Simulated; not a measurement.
**FeSi6: from a guess to a relaxed structure**

The task: take a trial cell of FeSi6 to zero force and stress.

Computed with an electronic-structure code (DFT PBE, scalar-relativistic, plane waves, PAW, unless a step's input says otherwise).

1 further run of the same task is left out (it didn't finish).

## Step 1: The structure to begin with

Symmetry: Pm-3m, No. 221, cubic system. The conventional cell has a = 4.897 Å, b = 4.897 Å, c = 4.897 Å, α = 90.00°, β = 90.00°, γ = 90.00°. Around Fe (site symmetry m-3m) lie 24 Si at 3.61 Å. Si (site symmetry 4mm) has 5 Si at 2.01 to 2.06 Å as nearest neighbours.

As a file:

```cif
data_structure
_symmetry_space_group_name_H-M 'Pm-3m'
_symmetry_Int_Tables_number 221
_cell_length_a 4.8965
_cell_length_b 4.8965
_cell_length_c 4.8965
_cell_angle_alpha 90.000
_cell_angle_beta 90.000
_cell_angle_gamma 90.000
_cell_volume 117.40
loop_
_atom_site_label
_atom_site_type_symbol
_atom_site_symmetry_multiplicity
_atom_site_Wyckoff_symbol
_atom_site_fract_x
_atom_site_fract_y
_atom_site_fract_z
_atom_site_occupancy
Fe1 Fe 1 a 0.00000 0.00000 0.00000 1
Si1 Si 6 f 0.21000 0.50000 0.50000 1
```

Recipe of the guess: species swapped into a database cell of SiB6 (Pm-3m, No. 221), with Fe on the Si sites and Si on the B sites. Lengths come from tabulated atomic sizes and are only a guess.

## Step 2: Probe: one point on a coarse mesh

File input.yaml:

```yaml
crystal:
  lattice:
    - [4.89651786, 0.0, 0.0]
    - [0.0, 4.89651786, 0.0]
    - [0.0, 0.0, 4.89651786]
  atoms:
    - { symbol: Fe, position: [0.0, 0.0, 0.0], spin: 4.0 }
    - { symbol: Si, position: [0.20999999, 0.5, 0.5] }
    - { symbol: Si, position: [0.5, 0.20999999, 0.5] }
    - { symbol: Si, position: [0.79000001, 0.5, 0.5] }
    - { symbol: Si, position: [0.5, 0.79000001, 0.5] }
    - { symbol: Si, position: [0.5, 0.5, 0.20999999] }
    - { symbol: Si, position: [0.5, 0.5, 0.79000001] }
basis:
  ecutwfc: 420
kpoints:
  mp_grid: { grid: [4, 4, 4] }
hamiltonian:
  xc: pbe
scf:
  occupations: { method: gaussian, width: 0.1 }
  lower_state_search: "off"
output:
  forces: true
  stress: true
  eigenvalues: true
  populations: true
magnetization:
  spin_polarized: true
```

On the command line:

```
$ dft run input.yaml --threads 1 --pin off --max-ram 2048MiB --backend cpu --events-out ev --progress --plain --runs-dir out
```

The log of the run, shortened:

```text
[...]
SCF converged after 19 iterations
an eigenvalue changed by more than its tolerance at an iteration that met the thresholds in force, so the SCF went on 1 time: the last check found none over its tolerance
Magnetization: 2.9696 μB (21.4848 up, 18.5152 down)
Absolute magnetization: 3.9318 μB (∫|ρ↑−ρ↓|, with the PAW one-centre terms)
Spin contamination: 0.4892 ħ² per cell (⟨S²⟩ above its minimum at these occupations)
[...]
Free energy (F): -8274.462619 eV
[...]
E sigma→0 (E₀):  -8274.443001 eV
Entropy (-TS):   -0.039236 eV (-5.605 meV/atom)
Fermi energy:    9.072782 eV
[...]
--- Forces (eV/Å), atoms counted from 1 ---
  atom   1  Fe    -0.00000000     0.00000000    -0.00000000
  atom   2  Si   -10.96377372     0.00000000     0.00000000
  atom   3  Si    -0.00000000   -10.96377372     0.00000000
  atom   4  Si    10.96377372    -0.00000000     0.00000000
  atom   5  Si     0.00000000    10.96377372     0.00000000
  atom   6  Si     0.00000000     0.00000000   -10.96377372
  atom   7  Si     0.00000000     0.00000000    10.96377372
[...]
--- Stress (GPa, compression-positive) ---
       67.604369       0.000000       0.000000
        0.000000      67.604369       0.000000
        0.000000       0.000000      67.604369
  P = ⅓ Tr σ = 67.6044 GPa (676.044 kbar)
--- Band table (eV; the first three rows and the last of 20) ---
  k-point 0 ↑: bands = ["-80.0004", "-46.0666", "-46.0666", "-46.0666", "-8.7946", "-1.1363", "-1.1363", "-1.1363", "0.2399", "0.7456", "0.7456", "5.0019", "5.0019", "5.0019", "6.0555", "6.0555", "6.5140", "6.5140", "6.5140", "8.3920", "8.6128", "8.6128", "8.6128", "9.4225", "9.4225", [...]
--- Löwdin populations: 7 sites ---
  site symbol       q [e]    m [muB]
     0     Fe     15.7442     3.4834
     1     Si      3.8675    -0.0694
     2     Si      3.8675    -0.0694
     3     Si      3.8675    -0.0694
     4     Si      3.8675    -0.0694
     5     Si      3.8675    -0.0694
     6     Si      3.8675    -0.0694
  spilling = 0.026274 (of n_electrons = 40.000000)
```

Run time: 8.7 s. Hardware: 1 thread of Arm Neoverse V2, shared host; peak memory 0.39 GiB.

By site:

```
atom  moment in the atom's sphere (μB)  Löwdin electrons
 Fe1                              3.44             15.74
 Si2                             -0.01              3.87
 Si3                             -0.01              3.87
 Si4                             -0.01              3.87
 Si5                             -0.01              3.87
 Si6                             -0.01              3.87
 Si7                             -0.01              3.87
```

The Löwdin counts miss 1.05 of the 40 electrons, which the atomic orbitals do not span, so they are no charges.

From the probe: pressure 67.6 GPa, largest force 10.96 eV/Å, gap on this mesh none (metal). A guess like this is first relaxed loosely on the coarse mesh.

## Step 3: Coarse relaxation

input.yaml: that of step 2 with these lines changed.

```diff
@@ -29 +29,6 @@
   spin_polarized: true
+relax:
+  adjacent_minimum: "off"
+  f_tol: 0.04
+  max_steps: 70
+  cell: { stress_tol: 0.4 }
```

On the command line:

```
$ dft run input.yaml --threads 1 --pin off --max-ram 2048MiB --backend cpu --events-out ev --progress --plain --runs-dir out
```

The log of the run:

```text
Warning: RAYON_NUM_THREADS=1 ignored (pool sized by the plan → 1); use --threads N
Engine: dft, aarch64-unknown-linux-gnu
Pseudopotentials: kind: paw
Pseudopotential: Fe, paw, valence charge 16, recommended cutoff 420 eV (normal), Fe.paw
Pseudopotential: Si, paw, valence charge 4, recommended cutoff 420 eV (normal), Si.paw
Functional definition: PBE
  parameter kappa = 0.804
  parameter beta = 0.06672455060314922
  exchange = pbe_x(kappa = kappa, mu = beta*pi^2/3)
  correlation = pbe_c(beta = beta)
Crystal: 7 atoms, lattice volume = 117.398 Å³
Basis set: ecut = 420 eV, 2301 PW (Γ), exchange–correlation on 72×72×72 points (8 copies of the dense FFT grid, shifted against one another)
Bands: 29, of which v1, the nominal top of the filled ones, is band 20 counted from 1 (19 counted from 0)
Symmetry: 48 space group operations
Space group: Pm-3m (ITA 221), of the structure as read, at distance tolerance 4.9e-5 Å
Magnetic group: BNS 221.92 (UNI 1594), of the structure as read, at distance tolerance 4.9e-5 Å
k-points: 10 of 64
Non-local potential: Fe, projectors of the file, l = 0: 3, l = 1: 2, l = 2: 3, l = 3: 1
Non-local potential: Si, projectors of the file, l = 0: 2, l = 1: 2, l = 2: 2
PAW form: soft (Blöchl's): semilocal exchange-correlation on the pseudo side does not see the compensation charge
PAW one-centre angular grid: Fe, 590 points (default); XC on 64 Gauss nodes
PAW one-centre angular grid: Si, 110 points (default); XC on 64 Gauss nodes
Initial density: superposition of atomic densities (chi_scale 0.1, normalization cell)
Starting moments: Σ|m| = 4 μB on 1 of 7 sites
Initial wavefunctions: pseudopotential atomic-orbital guess
Functional: x = pbe(κ = 0.804, μ = 0.2195149727645171), c = pbe(β = 0.06672455060314922)
SCF iter   1: F=—  HF=-8280.943603 eV  |F-HF|=—  |Δ(HF+E_count)|=         —  Δρ=7.65e-2 (↑4.17e-2 ↓7.65e-2)  dr2=3.65e1  dr2_m=1.03e0  M=4.686 μB ∫|m|=4.924 μB  β_m=0.30  ethr=3.10e-3  ⟨swp⟩=9.3  Hψ=3625  notcnv=0
preconditioner: auto → Kerker (q_TF=auto, 2.280 Å⁻¹)  [metal: Δε(μ)=0.018 eV  Ē_g=7.639 eV  σ=0.100 eV  W_gap=0.10  n_scr=26 (ndim 8)  ℏωp=18.8 eV  f_vac=0.000  D(μ)=5.23/eV (n_scr^D=32)]
spin=Collinear: Kerker preconditioning applied to the charge; magnetization (m = ρ↑ − ρ↓) channel mixes plain (no charge-response kernel on spin).
SCF iter   2: F=—  HF=-8278.916162 eV  |F-HF|=—  |Δ(HF+E_count)|=    2.03e0  Δρ=2.02e-1 (↑3.41e-2 ↓2.02e-1)  dr2=5.92e1  dr2_m=9.61e0  M=1.146 μB ∫|m|=1.623 μB  β_m=0.30  ethr=3.10e-3  ⟨swp⟩=3.1  Hψ=1355  notcnv=0  defer=53
SCF iter   3: F=—  HF=-8278.417467 eV  |F-HF|=—  |Δ(HF+E_count)|=   4.99e-1  Δρ=7.68e-2 (↑4.01e-2 ↓7.68e-2)  dr2=2.99e1  dr2_m=4.78e-1  M=4.576 μB ∫|m|=5.113 μB  β_m=0.30  ethr=3.10e-3  ⟨swp⟩=3.5  Hψ=1470  notcnv=0  defer=50
SCF iter   4: F=—  HF=-8276.005975 eV  |F-HF|=—  |Δ(HF+E_count)|=    2.41e0  Δρ=6.63e-2 (↑4.41e-2 ↓6.63e-2)  dr2=1.78e1  dr2_m=1.55e-1  M=4.733 μB ∫|m|=4.996 μB  β_m=0.30  ethr=3.10e-3  ⟨swp⟩=3.9  Hψ=1410  notcnv=0  defer=47
SCF iter   5: F=—  HF=-8274.426256 eV  |F-HF|=—  |Δ(HF+E_count)|=    1.58e0  Δρ=2.61e-2 (↑2.61e-2 ↓2.05e-2)  dr2=3.64e0  dr2_m=1.00e-2  M=4.200 μB ∫|m|=4.488 μB  β_m=0.30  ethr=3.10e-3  ⟨swp⟩=2.8  Hψ=1257  notcnv=0  defer=47
SCF iter   6: F=—  HF=-8274.853298 eV  |F-HF|=—  |Δ(HF+E_count)|=   4.27e-1  Δρ=1.20e-1 (↑1.56e-2 ↓1.20e-1)  dr2=1.74e1  dr2_m=4.76e0  M=2.205 μB ∫|m|=2.601 μB  β_m=0.30  ethr=3.10e-3  ⟨swp⟩=2.9  Hψ=948  notcnv=0  defer=46
SCF iter   7: F=—  HF=-8274.403179 eV  |F-HF|=—  |Δ(HF+E_count)|=   4.50e-1  Δρ=6.02e-2 (↑1.68e-2 ↓6.02e-2)  dr2=3.12e0  dr2_m=1.57e0  M=2.825 μB ∫|m|=3.466 μB  β_m=0.30  ethr=3.10e-3  ⟨swp⟩=2.1  Hψ=810  notcnv=0  defer=40
Mixer restart at iter 7: flushing history
spin-set hold released at iteration 7 (the charge has settled, or the pull on large starting moments outlasts its swing): the magnetisation degrees of freedom join the quasi-Newton model from the next iteration; the mixer history was flushed
SCF iter   8: F=—  HF=-8274.786942 eV  |F-HF|=—  |Δ(HF+E_count)|=   3.84e-1  Δρ=5.21e-2 (↑2.39e-2 ↓5.21e-2)  dr2=8.10e0  dr2_m=2.31e-1  M=4.384 μB ∫|m|=4.688 μB  β_m=0.23  ethr=3.10e-3  ⟨swp⟩=2.9  Hψ=872  notcnv=0  defer=38
SCF iter   9: F=—  HF=-8274.402388 eV  |F-HF|=—  |Δ(HF+E_count)|=   3.85e-1  Δρ=3.71e-2 (↑1.31e-2 ↓3.71e-2)  dr2=1.09e0  dr2_m=6.67e-1  M=2.908 μB ∫|m|=3.699 μB  β_m=0.14  ethr=3.10e-3  ⟨swp⟩=2.4  Hψ=968  notcnv=0  defer=41
SCF iter  10: F=—  HF=-8274.405001 eV  |F-HF|=—  |Δ(HF+E_count)|=   2.61e-3  Δρ=1.49e-2 (↑1.13e-2 ↓1.49e-2)  dr2=5.48e-2  dr2_m=1.81e-1  M=3.170 μB ∫|m|=3.903 μB  β_m=0.41  ethr=2.71e-3  ⟨swp⟩=1.4  Hψ=655  notcnv=0  defer=41
SCF iter  11: F=—  HF=-8274.469801 eV  |F-HF|=—  |Δ(HF+E_count)|=   6.48e-2  Δρ=1.68e-2 (↑2.61e-3 ↓1.68e-2)  dr2=3.19e-1  dr2_m=9.74e-2  M=2.829 μB ∫|m|=3.799 μB  β_m=0.41  ethr=1.37e-4  ⟨swp⟩=2.1  Hψ=918  notcnv=0  defer=42
SCF iter  12: F=—  HF=-8274.462815 eV  |F-HF|=—  |Δ(HF+E_count)|=   6.99e-3  Δρ=2.66e-3 (↑9.47e-4 ↓2.66e-3)  dr2=1.95e-2  dr2_m=9.95e-4  M=3.024 μB ∫|m|=3.966 μB  β_m=0.37  ethr=1.37e-4  ⟨swp⟩=2.0  Hψ=844  notcnv=0  defer=42
SCF iter  13: F=—  HF=-8274.462537 eV  |F-HF|=—  |Δ(HF+E_count)|=   2.78e-4  Δρ=4.20e-4 (↑4.20e-4 ↓3.89e-4)  dr2=4.56e-4  dr2_m=9.85e-5  M=2.974 μB ∫|m|=3.935 μB  β_m=0.68  ethr=4.87e-5  ⟨swp⟩=1.0  Hψ=556  notcnv=0  defer=42
SCF iter  14: F=—  HF=-8274.462737 eV  |F-HF|=—  |Δ(HF+E_count)|=   2.00e-4  Δρ=4.86e-4 (↑9.89e-5 ↓4.86e-4)  dr2=4.62e-4  dr2_m=5.73e-5  M=2.977 μB ∫|m|=3.936 μB  β_m=0.84  ethr=1.14e-6  ⟨swp⟩=2.3  Hψ=763  notcnv=0  defer=42
SCF iter  15: F=—  HF=-8274.462736 eV  |F-HF|=—  |Δ(HF+E_count)|=   6.43e-7  Δρ=2.51e-4 (↑3.79e-5 ↓2.51e-4)  dr2=1.02e-4  dr2_m=1.46e-5  M=2.967 μB ∫|m|=3.929 μB  β_m=0.92  ethr=1.14e-6  ⟨swp⟩=1.1  Hψ=537  notcnv=0  defer=42
SCF iter  16: F=—  HF=-8274.462745 eV  |F-HF|=—  |Δ(HF+E_count)|=   8.46e-6  Δρ=1.30e-4 (↑1.31e-5 ↓1.30e-4)  dr2=2.34e-5  dr2_m=4.43e-6  M=2.968 μB ∫|m|=3.930 μB  β_m=0.96  ethr=2.55e-7  ⟨swp⟩=1.0  Hψ=533  notcnv=0  defer=42
SCF iter  17: F=—  HF=-8274.462619 eV  |F-HF|=—  |Δ(HF+E_count)|=   1.26e-4  Δρ=3.08e-5 (↑6.24e-6 ↓3.08e-5)  dr2=1.80e-6  dr2_m=1.92e-7  M=2.970 μB ∫|m|=3.932 μB  β_m=0.94  ethr=5.85e-8  ⟨swp⟩=1.5  Hψ=566  notcnv=0  defer=42
iter 18 did not close the SCF: its close was put off until two iterations running show no level that it waits for move by more than its bar (scf_convergence_deferred on its scf_iter line)
SCF iter  18: F=-8274.462619 eV  HF=-8274.462619 eV  |F-HF|=4.31e-9  |Δ(HF+E_count)|=   1.54e-7  Δρ=4.15e-6 (↑1.41e-6 ↓4.15e-6)  dr2=1.73e-8  dr2_m=4.27e-9  M=2.970 μB ∫|m|=3.931 μB  β_m=0.97  ethr=2.50e-10  ⟨swp⟩=10.5  Hψ=3001  notcnv=0
iter 19 did not close the SCF: its close was put off until two iterations running show no level that it waits for move by more than its bar (scf_convergence_deferred on its scf_iter line)
SCF iter  19: F=-8274.462619 eV  HF=-8274.462619 eV  |F-HF|=3.97e-9  |Δ(HF+E_count)|=   2.34e-8  Δρ=1.33e-6 (↑5.33e-7 ↓1.33e-6)  dr2=5.02e-9  dr2_m=2.47e-10  M=2.970 μB ∫|m|=3.931 μB  β_m=0.93  ethr=4.34e-11  ⟨swp⟩=1.2  Hψ=1602  notcnv=0
SCF iter  20: F=-8274.462619 eV  HF=-8274.462619 eV  |F-HF|=1.24e-9  |Δ(HF+E_count)|=   1.18e-9  Δρ=6.96e-7 (↑2.26e-7 ↓6.96e-7)  dr2=1.33e-9  dr2_m=7.38e-11  M=2.970 μB ∫|m|=3.931 μB  ethr=1.25e-11  ⟨swp⟩=1.2  Hψ=1250  notcnv=0
SCF 1 converged in 20 iterations: F = -8274.462619 eV  dr2 = 1.33e-9
relax step   1: F+E_penalty+E_count = -8274.46261881 eV  Δ(F+E_penalty+E_count) = +0.000e0 eV  max|allowed force component| = 1.096e1 eV/Å  Δτ_max = 0.0000 Å  P = +67.604 GPa  Ω = 117.398 Å³  (20 SCF iters, dr2 threshold 1.00e-7 eV, accepted)
[... from here on, the SCF cycles and remarks between the steps are left out ...]
relax step   2: F+E_penalty+E_count = -8281.72001811 eV  Δ(F+E_penalty+E_count) = -7.257e0 eV  max|allowed force component| = 1.799e0 eV/Å  Δτ_max = 0.0539 Å  P = +29.915 GPa  Ω = 135.697 Å³  energy of the carried Pulay correction = -4.176e-3 eV  (18 SCF iters, dr2 threshold 7.00e-7 eV, accepted)
relax step   3: F+E_penalty+E_count = -8284.30196480 eV  Δ(F+E_penalty+E_count) = -2.582e0 eV  max|allowed force component| = 1.468e0 eV/Å  Δτ_max = 0.0114 Å  P = +14.740 GPa  Ω = 155.503 Å³  energy of the carried Pulay correction = -8.070e-3 eV  (12 SCF iters, dr2 threshold 7.00e-7 eV, accepted)
relax step   4: F+E_penalty+E_count = -8285.44530519 eV  Δ(F+E_penalty+E_count) = -1.143e0 eV  max|allowed force component| = 5.698e-1 eV/Å  Δτ_max = 0.0016 Å  P = +3.094 GPa  Ω = 177.145 Å³  energy of the carried Pulay correction = -1.174e-2 eV  (13 SCF iters, dr2 threshold 7.00e-7 eV, accepted)
relax step   5: F+E_penalty+E_count = -8285.52710282 eV  Δ(F+E_penalty+E_count) = -8.180e-2 eV  max|allowed force component| = 1.935e-1 eV/Å  Δτ_max = 0.0044 Å  P = +0.490 GPa  Ω = 183.637 Å³  energy of the carried Pulay correction = -1.274e-2 eV  (13 SCF iters, dr2 threshold 7.00e-7 eV, accepted)
relax step   6: F+E_penalty+E_count = -8285.53112807 eV  Δ(F+E_penalty+E_count) = -4.025e-3 eV  max|allowed force component| = 7.905e-3 eV/Å  Δτ_max = 0.0038 Å  P = -0.008 GPa  Ω = 184.825 Å³  energy of the carried Pulay correction = -1.292e-2 eV  (9 SCF iters, dr2 threshold 7.00e-7 eV, accepted)
relax step   7: F+E_penalty+E_count = -8285.79273125 eV  Δ(F+E_penalty+E_count) = -2.616e-1 eV  max|allowed force component| = 1.677e-2 eV/Å  Δτ_max = 0.0000 Å  P = +1.916 GPa  Ω = 184.825 Å³  stress off target by 1.92e0 GPa  SCF on the basis re-selected at this cell (its energy is not comparable with the rows above)  (11 SCF iters)
relax step   8: F+E_penalty+E_count = -8285.83461637 eV  Δ(F+E_penalty+E_count) = -4.189e-2 eV  max|allowed force component| = 5.995e-3 eV/Å  Δτ_max = 0.0025 Å  P = +0.460 GPa  Ω = 190.675 Å³  energy of the carried Pulay correction = -8.787e-4 eV  (11 SCF iters, dr2 threshold 7.00e-7 eV, accepted)
relax step   9: F+E_penalty+E_count = -8285.83724832 eV  Δ(F+E_penalty+E_count) = -2.632e-3 eV  max|allowed force component| = 6.616e-4 eV/Å  Δτ_max = 0.0010 Å  P = +0.005 GPa  Ω = 192.769 Å³  energy of the carried Pulay correction = -1.273e-3 eV  (10 SCF iters, dr2 threshold 5.29e-7 eV, accepted)
relax step  10: F+E_penalty+E_count = -8285.83835470 eV  Δ(F+E_penalty+E_count) = -1.106e-3 eV  max|allowed force component| = 4.960e-4 eV/Å  Δτ_max = 0.0000 Å  P = -0.001 GPa  Ω = 192.769 Å³  stress off target by 7.67e-4 GPa  SCF on the basis re-selected at this cell (its energy is not comparable with the rows above)  (12 SCF iters)
basis re-selected at this cell: Δ(F+E_penalty+E_count) = -1.106e-3 eV, ΔP = -0.006 GPa vs the last step (what re-selecting the basis moved, of the pressure what is left beyond the Pulay correction that the steps carried, after the strain that the cell walked since its last selection, with what the two solves' SCF thresholds leave and, on support functions, any second-order correction that the steps lacked; it is no measure of the basis error at this ecutwfc). This SCF's stress stands 7.67e-4 GPa from its target on what of the cell is left free (relax.cell.stress_tol is 4.00e-1 GPa) and its largest allowed force component is 4.96e-4 eV/Å (relax.f_tol is 4.00e-2 eV/Å): within both
SCF converged after 12 iterations
Magnetization: 3.6069 μB (21.8034 up, 18.1966 down)
Absolute magnetization: 3.9389 μB (∫|ρ↑−ρ↓|, with the PAW one-centre terms)
Spin contamination: 0.2172 ħ² per cell (⟨S²⟩ above its minimum at these occupations)
Per-site moments (μB) at R_I (Å): [(3.7526250384807396, 1.7510716943628517), (-0.0050408965269970055, 0.9532636313833905), (-0.00504089652699689, 0.9532636313833905), (-0.005040896526997022, 0.9532636313833905), (-0.005040896526996904, 0.9532636313833905), (-0.005040896526997057, 0.9532636313833905), (-0.005040896526997062, 0.9532636313833905)]
Free energy (F): -8285.838355 eV
Harris-Foulkes:  -8285.838355 eV  (|F-HF|=1.88e-8)
Internal energy: -8285.765365 eV  (E = F + TS)
E sigma→0 (E₀):  -8285.801860 eV
Entropy (-TS):   -0.072990 eV (-10.427 meV/atom)
Fermi energy:    4.293069 eV
--- Per-component energies (eV) ---
  E_band       = -479.503467
  E_kinetic    = 576.565458
  E_local      = -4165.874900  (includes V_loc(G=0)·N_el)
  E_nonlocal   = 389.450260
  E_hartree    = 1732.906865
  E_xc         = -439.064633
  E_vxc        = -418.379099  (∫ρ·V_xc dr)
  E_paw        = -4449.893582  (= ΣΔE_a)
  E_vpaw       = -327.076883  (= ΣTr[D̂ρ^β])
  E_aug_tail   = 0.000855  (compensation charges beyond the density's cutoff)
  E_ewald      = -1929.855686
  E_smearing   = -0.072990  (= −TS)
  E_closure    = -0.000000  (closes the sum)
  Σ components = -8285.838355   (vs F -8285.838355, Δ=0.00e0)
--- Forces (eV/Å), atoms counted from 1 ---
  atom   1  Fe     0.00000000    -0.00000000     0.00000000
  atom   2  Si    -0.00049604    -0.00000000     0.00000000
  atom   3  Si    -0.00000000    -0.00049604     0.00000000
  atom   4  Si     0.00049604     0.00000000    -0.00000000
  atom   5  Si     0.00000000     0.00049604    -0.00000000
  atom   6  Si     0.00000000    -0.00000000    -0.00049604
  atom   7  Si    -0.00000000     0.00000000     0.00049604
  max |Σ_I F_I| component: 4.86e-17 eV/Å
--- Stress (GPa, compression-positive) ---
       -0.000767       0.000000       0.000000
        0.000000      -0.000767      -0.000000
        0.000000      -0.000000      -0.000767
  P = ⅓ Tr σ = -0.0008 GPa (-0.008 kbar)
--- Band table (eV; the first three rows and the last of 20) ---
  k-point 0 ↑: bands = ["-85.0016", "-51.0687", "-51.0687", "-51.0687", "-9.1105", "-3.7571", "-3.7571", "-3.7571", "-3.6442", "-3.6442", "-2.1963", "1.0398", "1.0398", "1.3918", "1.3918", "1.3918", "1.8367", "1.8367", "1.8367", "3.1580", "3.8937", "3.8937", "3.8937", "4.6760", "4.6760", "4.6760", "7.2926", "7.2926", "8.4399"]
[... 3 lines left out ...]
--- Relaxed structure (8 steps of the walk, 8 accepted, 2 SCFs on fresh bases) ---
  F+E_penalty+E_count = -8285.83835470 eV   max|allowed force component| = 4.960e-4 eV/Å   (the final SCF, on the basis selected at the relaxed cell)
  cell:  # Å, volume = 192.7695 Å³
    - [5.776694703274952, -7.101866669927929e-34, 1.829633447167874e-33]
    - [-1.3521633151218716e-33, 5.776694703274952, 2.567906592516314e-34]
    - [1.3160521286646111e-33, 2.567906592516314e-34, 5.776694703274952]
  atoms:
    - { symbol: Fe, position: [3.1631871682947215e-20, 1.0122198938543561e-19, 1.1387473805861511e-19] }
    - { symbol: Si, position: [0.20002287254135798, 0.5, 0.5] }
    - { symbol: Si, position: [0.5, 0.20002287254135798, 0.5] }
    - { symbol: Si, position: [0.799977127458642, 0.5, 0.5] }
    - { symbol: Si, position: [0.5, 0.799977127458642, 0.5] }
    - { symbol: Si, position: [0.5, 0.5, 0.20002287254135798] }
    - { symbol: Si, position: [0.5, 0.5, 0.799977127458642] }
--- Löwdin populations: 7 sites ---
  site symbol       q [e]    m [muB]
     0     Fe     15.8397     3.7942
     1     Si      3.9256    -0.0248
     2     Si      3.9256    -0.0248
     3     Si      3.9256    -0.0248
     4     Si      3.9256    -0.0248
     5     Si      3.9256    -0.0248
     6     Si      3.9256    -0.0248
  spilling = 0.015173 (of n_electrons = 40.000000)
```

It took 68 s on 1 thread of Arm Neoverse V2, shared host; peak memory 0.48 GiB.

The steps of the relaxation:

| step | energy from step 1 (eV/cell) | largest force component (eV/Å) | pressure (GPa) | volume (Å³) |
| --- | --- | --- | --- | --- |
| 1 | 0.0000 | 10.9638 | 67.60 | 117.40 |
| 2 | -7.2574 | 1.7987 | 29.92 | 135.70 |
| 3 | -9.8393 | 1.4676 | 14.74 | 155.50 |
| 4 | -10.9827 | 0.5698 | 3.09 | 177.15 |
| 5 | -11.0645 | 0.1935 | 0.49 | 183.64 |
| 6 | -11.0685 | 0.0079 | -0.01 | 184.82 |
| 7 | -11.3301 | 0.0168 | 1.92 | 184.82 |
| 8 | -11.3720 | 0.0060 | 0.46 | 190.68 |
| 9 | -11.3746 | 0.0007 | 0.00 | 192.77 |
| 10 | -11.3757 | 0.0005 | 0.00 | 192.77 |

Step 1 is the start. Steps 7, 10 each repeat the geometry before them on a plane-wave basis chosen anew, so the energy can jump there without any move.

|  | before | after | change |
| --- | --- | --- | --- |
| a (Å) | 4.897 | 5.777 | +18.0 % |
| b (Å) | 4.897 | 5.777 | +18.0 % |
| c (Å) | 4.897 | 5.777 | +18.0 % |
| volume (Å³/atom) | 16.77 | 27.54 | +64.2 % |
| shortest distance (Å) | 2.008 | 2.311 | +15.1 % |
| space group (0.01 Å) | Pm-3m | Pm-3m | same |

Forces and stress were held to the start's 48 operations: a distortion of lower symmetry was not tested.

Site by site:

```
atom  moment in the atom's sphere (μB)  Löwdin electrons
 Fe1                              3.75             15.84
 Si2                             -0.01              3.93
 Si3                             -0.01              3.93
 Si4                             -0.01              3.93
 Si5                             -0.01              3.93
 Si6                             -0.01              3.93
 Si7                             -0.01              3.93
```

The Löwdin counts miss 0.61 of the 40 electrons, which the atomic orbitals do not span, so they are no charges.

[end of part 1 of 2]
